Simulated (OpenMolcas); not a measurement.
# BSiH3OF2 (SMILES FB(F)O[SiH3]): a chain of runs

Wanted: the energy (HF/ANO-R0), then the energy (CASSCF(2,2)/ANO-R1), then the energy along one coordinate (CASPT2(2,2)/ANO-R1), then the energy along one coordinate (SC-NEVPT2(2,2)/ANO-R1), then the energy along one coordinate (MC-PDFT[tPBE](2,2)/ANO-R1) of BSiH3OF2. 

The results are computed with OpenMolcas 26.06.

## (1) The structure to begin with

BSiH3OF2: 8 atoms, total charge 0, spin state singlet. As SMILES, `FB(F)O[SiH3]`. The shape is that of a PBE0-D4/def2-TZVP optimisation.

Bond lengths: F1–B2 1.319 Å, B2–F3 1.328 Å, B2–O4 1.339 Å, O4–Si5 1.661 Å, Si5–H6 1.483 Å, Si5–H7 1.479 Å, Si5–H8 1.483 Å. Angles: F1–B2–F3 117.6°, F1–B2–O4 120.5°, F3–B2–O4 121.9°, B2–O4–Si5 133.7°, O4–Si5–H6 109.6°, O4–Si5–H7 106.3°, O4–Si5–H8 109.6°, H6–Si5–H7 110.5°, H6–Si5–H8 110.2°, H7–Si5–H8 110.5°.

## (2) The energy at HF/ANO-R0 (sfX2C) (run 1)

Input file struct.xyz:

```xyz
8

F      1.644600    -1.936200     1.091800
B      0.585700    -1.261700     0.687700
F     -0.607700    -1.793900     0.922400
O      0.726600    -0.084400     0.064800
Si    -0.345100     1.014900    -0.568200
H     -1.234600     1.517600     0.506100
H      0.469500     2.116500    -1.124900
H     -1.146900     0.370000    -1.635500
```

Input file step1.inp:

```
&gateway
 coord
 struct.xyz
 basis
 ANO-R0
 group
 NoSym

&seward

&scf
 prorbitals
 0

&localisation
 occupied
 freeze
 pipek-mezey

&localisation
 fileorb
 $Project.LocOrb
 virtual
 pipek-mezey
```

Launch:

```bash
export MOLCAS_MEM=1860
pymolcas step1.inp > step1.log
```

The program printed:

```text
--- Start Module: gateway ---
[...]
--- Stop Module: gateway /rc=_RC_ALL_IS_WELL_ ---
[...]
      Basis functions           32
[...]
       Convergence after  11 Iterations
[...]
::    Total SCF energy                               -589.4332858427
[...]
      Total spin, S                                     0.0000000000
[...]
      Total electronic charge=   48.000000
      Total            charge=   -0.000000
[...]
      Dipole Moment (debye):
      Origin of the operator (angstrom)=    0.2728   -0.5591    0.2990
                   X=  3.3110E-01               Y=  6.8783E-02               Z= -2.2927E-02           Total=  3.3895E-01
      Quadrupole Moment (debye*angstrom):
[...]
--- Start Module: localisation ---
[...]
--- Stop Module: localisation /rc=_RC_ALL_IS_WELL_ ---
--- Start Module: localisation ---
[...]
--- Stop Module: localisation /rc=_RC_ALL_IS_WELL_ ---
[...]
```

It took 5.4 s on 1 thread of Intel Xeon Platinum 8259CL at 2.50GHz (Skylake/Cascade Lake), shared host; peak memory 0.38 GiB.

## (3) A single-point energy at CASSCF(2,2)/ANO-R1 (sfX2C, RICD fitting) (run 2)

struct.xyz is that of step 2.

Input file step2.inp:

```
>>> EXPORT MOLCAS_PRINT=2

&GATEWAY
  Coord
  struct.xyz
  Basis
  ANO-R0
  Group
  NoSym

&SEWARD

&RASSCF
  FileOrb
  $CurrDir/step1.LocOrb
  Alter
  1
  1 25 26
  Spin
  1
  Nactel
  2 0 0
  Inactive
  23
  Ras2
  2
  OrbListing
  Nothing
>>> COPY $Project.RunFile RUNFIL1
>>> COPY $Project.RasOrb INPORB

&GATEWAY
  Coord
  struct.xyz
  Basis
  ANO-R1
  Group
  NoSym
  RICD

&SEWARD
>>> COPY $Project.RunFile RUNFIL2

&EXPBAS

&RASSCF
  FileOrb
  $Project.ExpOrb
  Spin
  1
  Nactel
  2 0 0
  Inactive
  23
  Ras2
  2
  OrbListing
  Nothing
```

Launch:

```bash
export MOLCAS_MEM=1860
pymolcas step2.inp > step2.log
```

The program printed:

```text
--- Start Module: gateway ---
[...]
      Basis functions           32
[...]
      Number of active orbitals                  2
[...]
      Spin quantum number                      0.0
[...]
      Active orbitals                            2
[...]
      Number of CSFs                             3
[...]
      Number of root(s) required                 1
[...]
      Convergence after 10 iterations
[...]
      printout of CI-coefficients larger than  0.05 for root  1
      energy=    -589.440131
      conf/sym  11     Coeff  Weight
             1  20   0.99604 0.99210
             3  02  -0.08886 0.00790
      Natural orbitals and occupation numbers for root  1
      sym 1:   1.984209   0.015791
      ************************************************************************************************************************
      *                                                    Final results                                                     *
[...]
::    RASSCF root number  1 Total energy:   -589.44013055
[...]
      Basis functions           89
[...]
      Convergence after 13 iterations
[...]
      Natural orbitals and occupation numbers for root  1
      sym 1:   1.982125   0.017875
      ************************************************************************************************************************
      *                                                    Final results                                                     *
[...]
::    RASSCF root number  1 Total energy:   -590.29310278
[...]
      Total electronic charge=   48.000000
      Total            charge=   -0.000000
[...]
      Dipole Moment (debye):
      Origin of the operator (angstrom)=    0.2728   -0.5591    0.2990
                   X= -9.1154E-01               Y=  1.5352E+00               Z= -7.9780E-01           Total=  1.9556E+00
      Quadrupole Moment (debye*angstrom):
[...]
```

It took 17 s on 1 thread of Intel Xeon Platinum 8259CL at 2.50GHz (Skylake/Cascade Lake), shared host; peak memory 0.38 GiB.

## (4) The energy along one coordinate at CASPT2(2,2)/ANO-R1 (sfX2C, RICD fitting, ipea shift 0.25 Eh, pt2 variant SS) (run 3)

Input file step3.inp:

```
* BF2H3OSi CASPT2
>>> COPY $CurrDir/step2.RasOrb $Project.RasOrb
>>> ForEach K in (1, 2, 3, 4, 5, 6, 7, 8, 9)
&GATEWAY
Coord=$CurrDir/point$K.xyz
Basis=ANO-R1
Group=NoSym
RICD
&SEWARD
&RASSCF
FileOrb=$Project.RasOrb
Spin=1
Nactel=2 0 0
Inactive=23
Ras2=2
OrbListing=Nothing
&CASPT2
Imaginary=0.2
Frozen=9
>>> EndDo
```

Launch:

```bash
export MOLCAS_MEM=1860
pymolcas step3.inp > step3.log
```

The program printed:

```text
[...]
      Basis functions           89
[...]
      Number of active orbitals                  2
[...]
      Spin quantum number                      0.0
[...]
      Active orbitals                            2
[...]
      Number of CSFs                             3
[...]
      Number of root(s) required                 1
[...]
      Convergence after 12 iterations
[...]
      printout of CI-coefficients larger than  0.05 for root  1
      energy=    -590.282770
      conf/sym  11     Coeff  Weight
             1  20   0.99691 0.99382
             3  02  -0.07861 0.00618
      Natural orbitals and occupation numbers for root  1
      sym 1:   1.987641   0.012359
      ************************************************************************************************************************
      *                                                    Final results                                                     *
[...]
::    RASSCF root number  1 Total energy:   -590.28276965
[...]
::    CASPT2 Root  1     Total energy:   -591.02113571
[...]
      Convergence after 10 iterations
[...]
      Natural orbitals and occupation numbers for root  1
      sym 1:   1.982106   0.017894
      ************************************************************************************************************************
      *                                                    Final results                                                     *
[...]
      Convergence after  9 iterations
[...]
      Convergence after  9 iterations
[...]
      Convergence after  9 iterations
[...]
::    RASSCF root number  1 Total energy:   -590.15546743
[...]
::    CASPT2 Root  1     Total energy:   -590.88437567
[...]
      Convergence after  8 iterations
[...]
::    RASSCF root number  1 Total energy:   -590.15088825
[...]
      Reference weight:           0.84523
[...]
::    CASPT2 Root  1     Total energy:   -590.87902717
[...]
```

Wall time 1.7 min (1 thread of Intel Xeon Platinum 8259CL at 2.50GHz (Skylake/Cascade Lake), shared host); peak memory 0.086 GiB.

The scan, from its lowest point:

```csv
H6–Si5 (Å),energy (kJ/mol)
1.334,24.5
1.483,0.0
1.631,15.6
1.853,72.8
2.150,164.8
2.520,263.7
2.965,340.3
3.558,383.6
4.448,397.7
```

## (5) The energy along one coordinate at SC-NEVPT2(2,2)/ANO-R1 (sfX2C, RICD fitting, pt2 variant SC-NEVPT2) (run 4)

Input file step4.input:

```
* BF2H3OSi NEVPT2
>>> COPY $CurrDir/step2.RasOrb $Project.RasOrb
>>> ForEach K in (1, 2, 3, 4, 5, 6, 7, 8, 9)

&GATEWAY
  Coord=$CurrDir/point$K.xyz
  Basis=ANO-R1
  Group=NoSym
  RICD

&SEWARD

&RASSCF
  FileOrb=$Project.RasOrb
  Spin=1
  Nactel=2 0 0
  Inactive=23
  Ras2=2
  OrbListing=Nothing

&CASPT2
  SC-NEVPT2
  Frozen=9
>>> EndDo
```

Launch:

```bash
export MOLCAS_MEM=1860
pymolcas step4.input > step4.log
```

The program printed:

```text
--- Start Module: gateway ---
[...]
      Basis functions           89
[...]
      Number of active orbitals                  2
[...]
      Spin quantum number                      0.0
[...]
      Active orbitals                            2
[...]
      Number of CSFs                             3
[...]
      Number of root(s) required                 1
[...]
      Convergence after 12 iterations
[...]
      printout of CI-coefficients larger than  0.05 for root  1
      energy=    -590.282770
      conf/sym  11     Coeff  Weight
             1  20   0.99691 0.99382
             3  02  -0.07861 0.00618
      Natural orbitals and occupation numbers for root  1
      sym 1:   1.987641   0.012359
      ************************************************************************************************************************
      *                                                    Final results                                                     *
[...]
::    RASSCF root number  1 Total energy:   -590.28276965
[...]
::    SC-NEVPT2 Root  1     Total energy:   -591.01612783
[...]
      Convergence after 10 iterations
[...]
      Natural orbitals and occupation numbers for root  1
      sym 1:   1.982106   0.017894
      ************************************************************************************************************************
      *                                                    Final results                                                     *
[...]
      Convergence after  9 iterations
[...]
      Convergence after  9 iterations
[...]
      Convergence after  9 iterations
[...]
::    RASSCF root number  1 Total energy:   -590.15546743
[...]
::    SC-NEVPT2 Root  1     Total energy:   -590.88287301
[...]
      Convergence after  8 iterations
[...]
::    RASSCF root number  1 Total energy:   -590.15088825
[...]
::    SC-NEVPT2 Root  1     Total energy:   -590.87778306
[...]
```

Run time: 94 s. Hardware: 1 thread of Intel Xeon Platinum 8259CL at 2.50GHz (Skylake/Cascade Lake), shared host; peak memory 0.086 GiB.

The scan, from its lowest point:

```csv
H6–Si5 (Å),energy (kJ/mol)
1.334,25.9
1.483,0.0
1.631,14.5
1.853,70.2
2.150,160.8
2.520,258.4
2.965,333.8
3.558,375.8
4.448,389.2
```

## (6) An energy scan at MC-PDFT[tPBE](2,2)/ANO-R1 (sfX2C, RICD fitting) (run 5)

Input file step5.inp:

```
>>> EXPORT MOLCAS_PRINT=2
>>> COPY $CurrDir/step2.RasOrb $Project.RasOrb
>>> ForEach K in (1, 2, 3, 4, 5, 6, 7, 8, 9)

&GATEWAY
 COORD=$CurrDir/point$K.xyz
 BASIS=ANO-R1
 GROUP=NoSym
 RICD

&SEWARD

&RASSCF
 FILEORB=$Project.RasOrb
 SPIN=1
 NACTEL=2 0 0
 INACTIVE=23
 RAS2=2
 ORBLISTING=Nothing

&MCPDFT
 KSDFT=T:PBE
>>> EndDo
```

Launch:

```bash
export MOLCAS_MEM=1860
pymolcas step5.inp > step5.log
```

The program printed:

```text
--- Start Module: gateway ---
[...]
      Basis functions           89
[...]
      Number of active orbitals                  2
[...]
      Spin quantum number                      0.0
[...]
      Active orbitals                            2
[...]
      Number of CSFs                             3
[...]
      Number of root(s) required                 1
[...]
      Convergence after 12 iterations
[...]
      printout of CI-coefficients larger than  0.05 for root  1
      energy=    -590.282770
      conf/sym  11     Coeff  Weight
             1  20   0.99691 0.99382
             3  02  -0.07861 0.00618
      Natural orbitals and occupation numbers for root  1
      sym 1:   1.987641   0.012359
      ************************************************************************************************************************
      *                                                    Final results                                                     *
[...]
::    RASSCF root number  1 Total energy:   -590.28276965
[...]
::    MCPDFT root number  1 Total energy:   -591.69244610
[...]
      Convergence after 10 iterations
[...]
      Natural orbitals and occupation numbers for root  1
      sym 1:   1.982106   0.017894
      ************************************************************************************************************************
      *                                                    Final results                                                     *
[...]
      Convergence after  9 iterations
[...]
      Convergence after  9 iterations
[...]
      Convergence after  9 iterations
[...]
::    RASSCF root number  1 Total energy:   -590.15546743
[...]
::    MCPDFT root number  1 Total energy:   -591.55305876
[...]
      Convergence after  8 iterations
[...]
::    RASSCF root number  1 Total energy:   -590.15088825
[...]
::    MCPDFT root number  1 Total energy:   -591.54820543
[...]
```

It took 1.7 min on 1 thread of Intel Xeon Platinum 8259CL at 2.50GHz (Skylake/Cascade Lake), shared host; peak memory 0.086 GiB.

The scan, from its lowest point:

```csv
H6–Si5 (Å),energy (kJ/mol)
1.334,26.9
1.483,0.0
1.631,13.3
1.853,67.7
2.150,158.6
2.520,260.5
2.965,344.3
3.558,392.9
4.448,405.6
```

## (7) Summary of results

| quantity | value |
| --- | --- |
| run 1, HF/ANO-R0: total energy | -589.43329 Eh |
| run 1, HF/ANO-R0: dipole moment | 0.34 D |
| run 1, HF/ANO-R0: HOMO energy | -13.05 eV |
| run 1, HF/ANO-R0: LUMO energy | 2.46 eV |
| run 1, HF/ANO-R0: HOMO–LUMO gap | 15.51 eV |
| run 2, CASSCF(2,2)/ANO-R1: total energy | -590.29310 Eh |
| run 2, CASSCF(2,2)/ANO-R1: dipole moment (CASSCF density) | 1.96 D |
| run 3, CASPT2(2,2)/ANO-R1: lowest energy of the scan | -591.03049 Eh |
| run 4, SC-NEVPT2(2,2)/ANO-R1: lowest energy of the scan | -591.02601 Eh |
| run 5, MC-PDFT[tPBE](2,2)/ANO-R1: lowest energy of the scan | -591.70269 Eh |

What this shows: Mulliken charges (run 2, CASSCF(2,2)/ANO-R1) run from -0.44 on O4 to +0.62 on B2.
